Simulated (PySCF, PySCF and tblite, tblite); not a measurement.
# C7H13+: a path driven as ring inversion, and NMR exchange, part 2 of 4

PySCF and tblite. Atoms count from 0. Earlier steps stand in the parts before.

### 13 Shieldings, saddle of leg 1: PBE0/pcSseg-1

Job settings and geometry (Å):

```
{"job": {"kind": "nmr", "xc": "PBE0", "basis": "pcSseg-1", "pop": false}, "charge": 1, "multiplicity": 1}
C      0.122213     1.646476     0.177758
C     -1.229912     1.202207     0.359347
C     -1.620934    -0.268878     0.340429
C     -0.768652    -1.146195    -0.575310
C      0.548547    -1.534516     0.090675
C      1.674250    -0.498864     0.008391
C      1.326450     0.974050    -0.218887
H      0.232668     2.726928     0.256130
H     -1.626242     1.697473     1.261631
H     -1.791469     1.751874    -0.421341
H     -2.667743    -0.330875     0.041034
H     -1.561563    -0.668941     1.355257
H     -0.603216    -0.662214    -1.538610
H     -1.327539    -2.061142    -0.771216
H      0.915197    -2.456558    -0.359332
H      0.338789    -1.759357     1.138202
H      2.253182    -0.539929     0.934114
H      2.364692    -0.780211    -0.788762
H      1.219585     1.122901    -1.317114
H      2.201698     1.585772     0.027601
```

The program printed:

```text
coarse grid: 15664 points
cycle   1  E = -273.7833776666  dE =  1.074e+00  |g| = 4.231e-01  |ddm| = 3.863e+00
cycle   2  E = -273.7529323608  dE =  3.045e-02  |g| = 5.507e-01  |ddm| = 1.082e+00
cycle   3  E = -273.8333717140  dE = -8.044e-02  |g| = 5.972e-02  |ddm| = 5.588e-01
cycle   4  E = -273.8341328139  dE = -7.611e-04  |g| = 2.666e-02  |ddm| = 7.378e-02
cycle   5  E = -273.8343086056  dE = -1.758e-04  |g| = 7.249e-03  |ddm| = 2.868e-02
cycle   6  E = -273.8343211780  dE = -1.257e-05  |g| = 7.488e-04  |ddm| = 8.101e-03
cycle   7  E = -273.8343213472  dE = -1.692e-07  |g| = 2.912e-04  |ddm| = 1.275e-03
final grid: 148296 points
cycle   8  E = -273.8776637679  dE = -5.244e-05  |g| = 8.777e-03  |ddm| = 3.575e-02
cycle   9  E = -273.8776563513  dE =  7.417e-06  |g| = 1.043e-02  |ddm| = 1.635e-02
cycle  10  E = -273.8776840426  dE = -2.769e-05  |g| = 5.289e-04  |ddm| = 9.229e-03
cycle  11  E = -273.8776841030  dE = -6.049e-08  |g| = 1.050e-04  |ddm| = 7.183e-04
cycle  12  E = -273.8776841049  dE = -1.875e-09  |g| = 6.031e-05  |ddm| = 1.351e-04
cycle  13  E = -273.8776841058  dE = -8.862e-10  |g| = 7.037e-06  |ddm| = 5.370e-05
converged SCF energy = -273.8776841058

GIAO shielding tensors (ppm)
atom      isotropic    diamagn.    paramagn.     s11        s22        s33       span
  0 C     -144.295     258.288    -402.583   -365.825   -210.613    143.553    509.378
  1 C      117.023     253.700    -136.677     65.998    131.053    154.018     88.021
  2 C      151.799     249.415     -97.616    138.399    150.657    166.340     27.941
  3 C      160.480     250.032     -89.552    148.788    165.693    166.958     18.170
  4 C      154.036     248.132     -94.097    138.085    152.714    171.308     33.223
  5 C      150.552     246.324     -95.773    118.661    163.215    169.779     51.117
  6 C      112.593     254.304    -141.711     65.807    119.545    152.428     86.622
  7 H       19.011      28.293      -9.283      8.962     21.062     27.008     18.046
  8 H       26.375      26.557      -0.182     21.758     25.245     32.123     10.365
  9 H       26.907      27.285      -0.378     22.704     25.499     32.517      9.813
 10 H       28.865      29.362      -0.497     23.437     27.533     35.624     12.187
 11 H       29.575      30.890      -1.315     25.636     28.434     34.655      9.018
 12 H       30.190      32.463      -2.272     27.519     28.877     34.174      6.656
 13 H       29.332      29.866      -0.534     23.007     27.863     37.127     14.120
 14 H       28.760      29.323      -0.563     23.350     27.647     35.282     11.932
 15 H       29.676      30.971      -1.295     25.343     28.909     34.775      9.431
 16 H       28.792      28.986      -0.194     23.323     27.740     35.312     11.989
 17 H       28.546      28.629      -0.083     23.048     28.104     34.487     11.438
 18 H       27.647      28.598      -0.950     23.466     26.379     33.097      9.631
 19 H       26.177      27.380      -1.203     21.804     25.038     31.690      9.886
```

It took 29 s on 1 thread of Intel Xeon Platinum 8488C, shared host; peak memory 0.87 GiB.

This run: HOMO -13.22 eV, LUMO -8.58 eV.

The fields below are evaluated on a grid from the run's orbitals.

Frontier orbitals at PBE0/pcSseg-1, with the share of their density that lies nearest to each atom:

```
orbital  energy (eV)                                                   lies on
   HOMO       -13.22  H14, H15 about 15 % each; C4 12 %; C2, C3 about 8 % each
   LUMO        -8.58                  C0 55 %; H18 11 %; H7, H9 about 8 % each
```

ELF in a plane through or near 10 of the atoms.

Values, 10 rows by 14 columns:
```
0.00 0.00 0.00 0.00 0.00 0.00 0.00 0.00 0.00 0.00 0.00 0.00 0.00 0.00
0.00 0.00 0.00 0.00 0.00 0.00 0.00 0.00 0.00 0.00 0.00 0.00 0.00 0.00
0.00 0.00 0.00 0.05 0.70 0.27 0.02 0.58 0.32 0.00 0.00 0.00 0.00 0.00
0.00 0.00 0.00 0.70 1.00 0.97 0.52 0.48 0.31 0.42 0.97 0.76 0.00 0.00
0.00 0.00 0.02 0.05 0.30 0.61 0.74 0.56 0.62 0.15 0.95 0.65 0.01 0.00
0.00 0.00 0.36 0.84 0.45 0.25 0.22 0.04 0.59 0.34 0.35 0.03 0.00 0.00
0.00 0.00 0.02 0.06 0.15 0.56 0.54 0.40 0.73 0.46 0.54 0.07 0.00 0.00
0.00 0.00 0.00 0.04 0.98 1.00 0.25 0.88 1.00 0.51 0.01 0.00 0.00 0.00
0.00 0.00 0.00 0.00 0.04 0.23 0.00 0.32 0.93 0.22 0.00 0.00 0.00 0.00
0.00 0.00 0.00 0.00 0.00 0.00 0.00 0.00 0.00 0.00 0.00 0.00 0.00 0.00
```
The map spans 10.3 Å across and 10.4 Å up, centred on the molecule. Atoms in the plane (x, y in Å): C0 (0.5, -1.6), C1 (1.6, -0.7), C2 (1.4, 0.8), C4 (-1.1, 1.2), C5 (-1.7, -0.2), C6 (-0.9, -1.4), H7 (0.8, -2.6), H10 (2.3, 1.3), H14 (-1.8, 1.9), H19 (-1.4, -2.3).

On the surface of density 0.002 e/bohr³ the electrostatic potential runs from 3.43 to 6.30 V.

### 14 Shieldings, end: PBE0/pcSseg-1

Job settings and geometry (Å):

```
{"job": {"kind": "nmr", "xc": "PBE0", "basis": "pcSseg-1", "pop": false}, "charge": 1, "multiplicity": 1}
C      0.419388     1.252736     0.559676
C     -1.072287     1.054496     0.584762
C     -1.537408    -0.148887    -0.242680
C     -0.770582    -1.419370     0.117086
C      0.680145    -1.396966    -0.379354
C      1.414960    -0.140433     0.041931
C      1.153753     1.125525    -0.727674
H      0.817279     1.980718     1.263958
H     -1.413696     0.941553     1.616074
H     -1.526453     1.968471     0.192179
H     -1.443338     0.051316    -1.310066
H     -2.596736    -0.302503    -0.041053
H     -1.268438    -2.277709    -0.331508
H     -0.791548    -1.564291     1.199918
H      0.693154    -1.461860    -1.469035
H      1.201018    -2.272552     0.010016
H      0.889789     0.176649     1.106706
H      2.446917    -0.261479     0.366151
H      0.553367     1.024503    -1.621952
H      1.996928     1.786873    -0.882183
```

The program printed:

```text
coarse grid: 15664 points
cycle   1  E = -273.7958640035  dE =  1.229e+00  |g| = 4.090e-01  |ddm| = 3.804e+00
cycle   2  E = -273.7907698118  dE =  5.094e-03  |g| = 4.472e-01  |ddm| = 9.206e-01
cycle   3  E = -273.8405319824  dE = -4.976e-02  |g| = 4.072e-02  |ddm| = 4.378e-01
cycle   4  E = -273.8408967969  dE = -3.648e-04  |g| = 1.134e-02  |ddm| = 4.279e-02
cycle   5  E = -273.8409254415  dE = -2.864e-05  |g| = 4.103e-03  |ddm| = 1.322e-02
cycle   6  E = -273.8409295675  dE = -4.126e-06  |g| = 6.351e-04  |ddm| = 4.351e-03
final grid: 148296 points
cycle   7  E = -273.8849990341  dE = -9.129e-05  |g| = 9.232e-03  |ddm| = 4.608e-02
cycle   8  E = -273.8849921559  dE =  6.878e-06  |g| = 1.078e-02  |ddm| = 1.651e-02
cycle   9  E = -273.8850212082  dE = -2.905e-05  |g| = 6.788e-04  |ddm| = 9.262e-03
cycle  10  E = -273.8850213047  dE = -9.651e-08  |g| = 1.481e-04  |ddm| = 9.844e-04
cycle  11  E = -273.8850213086  dE = -3.897e-09  |g| = 7.413e-05  |ddm| = 1.762e-04
cycle  12  E = -273.8850213099  dE = -1.293e-09  |g| = 9.204e-06  |ddm| = 6.791e-05
cycle  13  E = -273.8850213099  dE = -1.819e-11  |g| = 3.282e-06  |ddm| = 1.305e-05
converged SCF energy = -273.8850213099

GIAO shielding tensors (ppm)
atom      isotropic    diamagn.    paramagn.     s11        s22        s33       span
  0 C      128.507     257.943    -129.436     56.519    163.014    165.988    109.469
  1 C      159.934     247.221     -87.287    150.322    160.095    169.384     19.063
  2 C      170.409     250.047     -79.638    162.904    169.522    178.801     15.897
  3 C      165.685     249.008     -83.323    156.343    158.143    182.569     26.225
  4 C      159.328     247.294     -87.966    151.334    155.623    171.027     19.694
  5 C      149.696     258.531    -108.835     72.652    167.828    208.608    135.957
  6 C      164.397     254.148     -89.751    133.847    175.219    184.125     50.278
  7 H       27.298      29.174      -1.876     21.741     23.911     36.241     14.500
  8 H       28.887      29.507      -0.620     24.242     26.796     35.622     11.381
  9 H       28.930      28.392       0.538     24.182     25.813     36.794     12.612
 10 H       30.329      31.161      -0.832     26.519     28.320     36.148      9.630
 11 H       29.592      28.937       0.656     23.993     26.842     37.942     13.949
 12 H       29.489      28.788       0.700     24.186     26.826     37.454     13.267
 13 H       30.660      30.723      -0.063     26.400     28.183     37.397     10.998
 14 H       29.479      29.608      -0.129     24.686     27.533     36.219     11.534
 15 H       28.714      28.838      -0.125     23.671     26.378     36.092     12.421
 16 H       32.912      33.159      -0.247     30.748     31.666     36.322      5.575
 17 H       28.067      29.241      -1.174     21.690     24.201     38.311     16.621
 18 H       29.006      31.239      -2.232     23.359     28.653     35.007     11.649
 19 H       28.937      29.223      -0.286     23.805     23.853     39.152     15.347
```

It took 24 s on 1 thread of Intel Xeon Platinum 8488C, shared host; peak memory 0.87 GiB.

Key values: HOMO -13.68 eV, LUMO -5.72 eV.

### 15 Single-point energy, minimum 1: PBE0/pcSseg-1

Job settings and geometry (Å):

```
{"job": {"kind": "sp", "xc": "PBE0", "basis": "pcSseg-1", "pop": false}, "charge": 1, "multiplicity": 1}
C      0.108742     1.659521    -0.141374
C     -1.166977     1.221731     0.340722
C     -1.447406    -0.263637     0.556914
C     -0.844629    -1.120407    -0.559476
C      0.602914    -1.534636    -0.277875
C      1.437548    -0.444295     0.394676
C      1.325996     0.917215    -0.284648
H      0.157029     2.704126    -0.442607
H     -1.361299     1.798612     1.264969
H     -1.928997     1.664987    -0.323530
H     -2.530026    -0.391469     0.576124
H     -1.076718    -0.603107     1.523482
H     -0.910077    -0.572128    -1.501515
H     -1.439059    -2.025021    -0.681191
H      1.070787    -1.832248    -1.217322
H      0.609613    -2.407527     0.374448
H      1.157272    -0.338864     1.442242
H      2.483582    -0.750606     0.374188
H      1.482021     0.804215    -1.375551
H      2.170341     1.572236    -0.019350
```

The program printed:

```text
coarse grid: 15664 points
cycle   1  E = -273.7885539117  dE =  1.080e+00  |g| = 4.273e-01  |ddm| = 3.847e+00
cycle   2  E = -273.7585007676  dE =  3.005e-02  |g| = 5.531e-01  |ddm| = 1.063e+00
cycle   3  E = -273.8393821692  dE = -8.088e-02  |g| = 5.274e-02  |ddm| = 5.416e-01
cycle   4  E = -273.8399937635  dE = -6.116e-04  |g| = 2.180e-02  |ddm| = 6.178e-02
cycle   5  E = -273.8401084380  dE = -1.147e-04  |g| = 7.592e-03  |ddm| = 2.420e-02
cycle   6  E = -273.8401223728  dE = -1.393e-05  |g| = 6.381e-04  |ddm| = 8.089e-03
cycle   7  E = -273.8401225354  dE = -1.626e-07  |g| = 2.513e-04  |ddm| = 1.270e-03
final grid: 148296 points
cycle   8  E = -273.8840573965  dE = -6.606e-05  |g| = 8.503e-03  |ddm| = 4.005e-02
cycle   9  E = -273.8840506941  dE =  6.702e-06  |g| = 1.006e-02  |ddm| = 1.573e-02
cycle  10  E = -273.8840763164  dE = -2.562e-05  |g| = 6.299e-04  |ddm| = 8.802e-03
cycle  11  E = -273.8840764027  dE = -8.627e-08  |g| = 9.936e-05  |ddm| = 8.397e-04
cycle  12  E = -273.8840764043  dE = -1.620e-09  |g| = 5.915e-05  |ddm| = 1.288e-04
cycle  13  E = -273.8840764052  dE = -8.356e-10  |g| = 6.963e-06  |ddm| = 5.155e-05
converged SCF energy = -273.8840764052
```

Run time: 11 s. Hardware: 1 thread of Intel Xeon Platinum 8488C, shared host; peak memory 0.63 GiB.

This run: HOMO -13.30 eV, LUMO -8.79 eV.

**Single-point energy, minimum 2: PBE0/pcSseg-1**

Job settings and geometry (Å):

```
{"job": {"kind": "sp", "xc": "PBE0", "basis": "pcSseg-1", "pop": false}, "charge": 1, "multiplicity": 1}
C      0.446687     1.280062     0.460537
C     -1.061069     1.158947     0.370025
C     -1.534170    -0.297678     0.445990
C     -0.817408    -1.202784    -0.553474
C      0.639639    -1.457795    -0.152105
C      1.405600    -0.195162     0.137839
C      1.257897     0.974748    -0.768907
H      0.837733     2.098494     1.062025
H     -1.522531     1.724402     1.180554
H     -1.392371     1.600440    -0.571849
H     -2.604192    -0.316987     0.244692
H     -1.389523    -0.683966     1.457883
H     -0.877518    -0.772223    -1.553095
H     -1.325883    -2.165186    -0.592372
H      1.160350    -1.972699    -0.964228
H      0.667639    -2.116266     0.718846
H      0.787483     0.322410     1.151277
H      2.385764    -0.323696     0.592781
H      0.698790     0.814558    -1.681057
H      2.137511     1.582796    -0.937924
```

The program printed:

```text
coarse grid: 15664 points
cycle   1  E = -273.7957132707  dE =  1.230e+00  |g| = 4.088e-01  |ddm| = 3.803e+00
cycle   2  E = -273.7906714548  dE =  5.042e-03  |g| = 4.467e-01  |ddm| = 9.205e-01
cycle   3  E = -273.8403350939  dE = -4.966e-02  |g| = 4.072e-02  |ddm| = 4.375e-01
cycle   4  E = -273.8406997705  dE = -3.647e-04  |g| = 1.136e-02  |ddm| = 4.282e-02
cycle   5  E = -273.8407284326  dE = -2.866e-05  |g| = 4.129e-03  |ddm| = 1.325e-02
cycle   6  E = -273.8407326108  dE = -4.178e-06  |g| = 6.413e-04  |ddm| = 4.363e-03
final grid: 148296 points
cycle   7  E = -273.8850154320  dE = -8.906e-05  |g| = 9.195e-03  |ddm| = 4.491e-02
cycle   8  E = -273.8850087338  dE =  6.698e-06  |g| = 1.071e-02  |ddm| = 1.649e-02
cycle   9  E = -273.8850374378  dE = -2.870e-05  |g| = 6.852e-04  |ddm| = 9.204e-03
cycle  10  E = -273.8850375358  dE = -9.804e-08  |g| = 1.421e-04  |ddm| = 9.881e-04
cycle  11  E = -273.8850375394  dE = -3.563e-09  |g| = 7.242e-05  |ddm| = 1.737e-04
cycle  12  E = -273.8850375406  dE = -1.230e-09  |g| = 7.344e-06  |ddm| = 6.383e-05
cycle  13  E = -273.8850375406  dE = -1.160e-11  |g| = 2.306e-06  |ddm| = 1.149e-05
converged SCF energy = -273.8850375406
```

Wall time 12 s (1 thread of Intel Xeon Platinum 8488C, shared host); peak memory 0.66 GiB.

In short: HOMO -13.68 eV, LUMO -5.72 eV.

### 16 Single-point energy, saddle of leg 3: PBE0/pcSseg-1

Job settings and geometry (Å):

```
{"job": {"kind": "sp", "xc": "PBE0", "basis": "pcSseg-1", "pop": false}, "charge": 1, "multiplicity": 1}
C      0.490006     1.307453     0.411914
C     -0.952347     1.022894     0.742541
C     -1.620386    -0.173516     0.028587
C     -0.720393    -1.290229    -0.534843
C      0.663714    -1.419219     0.100515
C      1.459355    -0.134916     0.048100
C      1.050538     0.934383    -0.920929
H      0.897838     2.213860     0.857270
H     -1.042307     0.896105     1.823856
H     -1.513169     1.929075     0.497717
H     -2.227208     0.202199    -0.794803
H     -2.316255    -0.610920     0.743486
H     -0.599917    -1.166729    -1.611430
H     -1.235226    -2.241099    -0.400985
H      1.227287    -2.180159    -0.445449
H      0.577779    -1.769535     1.131137
H      1.146868     0.471332     1.090720
H      2.529602    -0.220335     0.228699
H      0.340945     0.666131    -1.688779
H      1.843275     1.563225    -1.307324
```

The program printed:

```text
coarse grid: 15664 points
cycle   1  E = -273.7888213791  dE =  1.230e+00  |g| = 4.057e-01  |ddm| = 3.823e+00
cycle   2  E = -273.7845514743  dE =  4.270e-03  |g| = 4.400e-01  |ddm| = 9.135e-01
cycle   3  E = -273.8328118269  dE = -4.826e-02  |g| = 3.907e-02  |ddm| = 4.320e-01
cycle   4  E = -273.8331475862  dE = -3.358e-04  |g| = 1.025e-02  |ddm| = 3.923e-02
cycle   5  E = -273.8331710536  dE = -2.347e-05  |g| = 3.436e-03  |ddm| = 1.239e-02
cycle   6  E = -273.8331739039  dE = -2.850e-06  |g| = 6.131e-04  |ddm| = 3.863e-03
final grid: 148296 points
cycle   7  E = -273.8761362685  dE = -6.690e-05  |g| = 9.111e-03  |ddm| = 3.749e-02
cycle   8  E = -273.8761282176  dE =  8.051e-06  |g| = 1.090e-02  |ddm| = 1.651e-02
cycle   9  E = -273.8761577768  dE = -2.956e-05  |g| = 5.860e-04  |ddm| = 9.537e-03
cycle  10  E = -273.8761578478  dE = -7.097e-08  |g| = 1.244e-04  |ddm| = 8.427e-04
cycle  11  E = -273.8761578506  dE = -2.823e-09  |g| = 6.011e-05  |ddm| = 1.508e-04
cycle  12  E = -273.8761578514  dE = -8.388e-10  |g| = 6.506e-06  |ddm| = 5.068e-05
converged SCF energy = -273.8761578514
```

It took 11 s on 1 thread of Intel Xeon Platinum 8488C, shared host; peak memory 0.63 GiB.

In short: HOMO -13.32 eV, LUMO -5.46 eV.

Single-point energy, minimum 3: PBE0/pcSseg-1:

Job settings and geometry (Å):

```
{"job": {"kind": "sp", "xc": "PBE0", "basis": "pcSseg-1", "pop": false}, "charge": 1, "multiplicity": 1}
C      0.486828     1.312635     0.423526
C     -0.922193     0.940232     0.824582
C     -1.593967    -0.077063    -0.105132
C     -0.756361    -1.322958    -0.467285
C      0.650581    -1.390707     0.138638
C      1.449800    -0.114968     0.002561
C      0.978508     0.946249    -0.942153
H      0.878868     2.240716     0.836311
H     -0.929410     0.568844     1.851762
H     -1.521310     1.854240     0.822809
H     -1.894501     0.433704    -1.020316
H     -2.516096    -0.391169     0.382074
H     -0.671637    -1.396690    -1.551733
H     -1.283748    -2.219378    -0.143735
H      1.204059    -2.185767    -0.367332
H      0.590453    -1.678679     1.190547
H      1.223589     0.521961     1.058986
H      2.528986    -0.205347     0.114769
H      0.238511     0.662369    -1.674115
H      1.741389     1.586795    -1.367845
```

The program printed:

```text
coarse grid: 15664 points
cycle   1  E = -273.7867675459  dE =  1.237e+00  |g| = 4.076e-01  |ddm| = 3.829e+00
cycle   2  E = -273.7823426928  dE =  4.425e-03  |g| = 4.426e-01  |ddm| = 9.186e-01
cycle   3  E = -273.8311845312  dE = -4.884e-02  |g| = 3.843e-02  |ddm| = 4.353e-01
cycle   4  E = -273.8315076400  dE = -3.231e-04  |g| = 1.020e-02  |ddm| = 3.912e-02
cycle   5  E = -273.8315309943  dE = -2.335e-05  |g| = 3.227e-03  |ddm| = 1.266e-02
cycle   6  E = -273.8315334784  dE = -2.484e-06  |g| = 6.305e-04  |ddm| = 3.610e-03
final grid: 148296 points
cycle   7  E = -273.8757179270  dE = -8.604e-05  |g| = 9.348e-03  |ddm| = 4.272e-02
cycle   8  E = -273.8757099660  dE =  7.961e-06  |g| = 1.110e-02  |ddm| = 1.679e-02
cycle   9  E = -273.8757406250  dE = -3.066e-05  |g| = 6.757e-04  |ddm| = 9.626e-03
cycle  10  E = -273.8757407202  dE = -9.520e-08  |g| = 1.334e-04  |ddm| = 9.831e-04
cycle  11  E = -273.8757407233  dE = -3.107e-09  |g| = 6.915e-05  |ddm| = 1.722e-04
cycle  12  E = -273.8757407245  dE = -1.109e-09  |g| = 7.036e-06  |ddm| = 5.625e-05
cycle  13  E = -273.8757407245  dE = -1.171e-11  |g| = 1.403e-06  |ddm| = 1.098e-05
converged SCF energy = -273.8757407245
```

Run time: 12 s. Hardware: 1 thread of Intel Xeon Platinum 8488C, shared host; peak memory 0.63 GiB.

In short: HOMO -13.40 eV, LUMO -5.48 eV.

### 17 Single-point energy, saddle of leg 4: PBE0/pcSseg-1

Job settings and geometry (Å):

```
{"job": {"kind": "sp", "xc": "PBE0", "basis": "pcSseg-1", "pop": false}, "charge": 1, "multiplicity": 1}
C      0.480854     1.303706     0.468347
C     -0.953325     0.958367     0.798580
C     -1.561247    -0.055724    -0.169977
C     -0.796682    -1.384696    -0.323598
C      0.707888    -1.415346     0.026674
C      1.451886    -0.105327    -0.005128
C      1.004170     0.999830    -0.904005
H      0.883140     2.200802     0.935983
H     -1.028483     0.595432     1.825656
H     -1.536343     1.881454     0.746635
H     -1.683152     0.420851    -1.142998
H     -2.568645    -0.282014     0.177929
H     -0.925036    -1.716915    -1.353338
H     -1.274880    -2.138667     0.300369
H      1.214290    -2.078987    -0.679640
H      0.841456    -1.866676     1.012555
H      1.157672     0.458395     1.084380
H      2.527276    -0.178844     0.151018
H      0.284170     0.744627    -1.666590
H      1.774990     1.659735    -1.282852
```

The program printed:

```text
coarse grid: 15664 points
cycle   1  E = -273.7890232594  dE =  1.230e+00  |g| = 4.056e-01  |ddm| = 3.823e+00
cycle   2  E = -273.7847878681  dE =  4.235e-03  |g| = 4.397e-01  |ddm| = 9.135e-01
cycle   3  E = -273.8329853130  dE = -4.820e-02  |g| = 3.908e-02  |ddm| = 4.319e-01
cycle   4  E = -273.8333213545  dE = -3.360e-04  |g| = 1.022e-02  |ddm| = 3.923e-02
cycle   5  E = -273.8333447269  dE = -2.337e-05  |g| = 3.407e-03  |ddm| = 1.238e-02
cycle   6  E = -273.8333475308  dE = -2.804e-06  |g| = 6.086e-04  |ddm| = 3.842e-03
final grid: 148296 points
cycle   7  E = -273.8761007328  dE = -7.013e-05  |g| = 9.133e-03  |ddm| = 3.991e-02
cycle   8  E = -273.8760925675  dE =  8.165e-06  |g| = 1.095e-02  |ddm| = 1.666e-02
cycle   9  E = -273.8761224058  dE = -2.984e-05  |g| = 5.838e-04  |ddm| = 9.589e-03
cycle  10  E = -273.8761224762  dE = -7.045e-08  |g| = 1.262e-04  |ddm| = 8.407e-04
cycle  11  E = -273.8761224791  dE = -2.897e-09  |g| = 6.219e-05  |ddm| = 1.530e-04
cycle  12  E = -273.8761224800  dE = -8.961e-10  |g| = 7.566e-06  |ddm| = 5.321e-05
converged SCF energy = -273.8761224800
```

Wall time 11 s (1 thread of Intel Xeon Platinum 8488C, shared host); peak memory 0.63 GiB.

Key values: HOMO -13.32 eV, LUMO -5.46 eV.

(Part 2 of 4 ends here.)
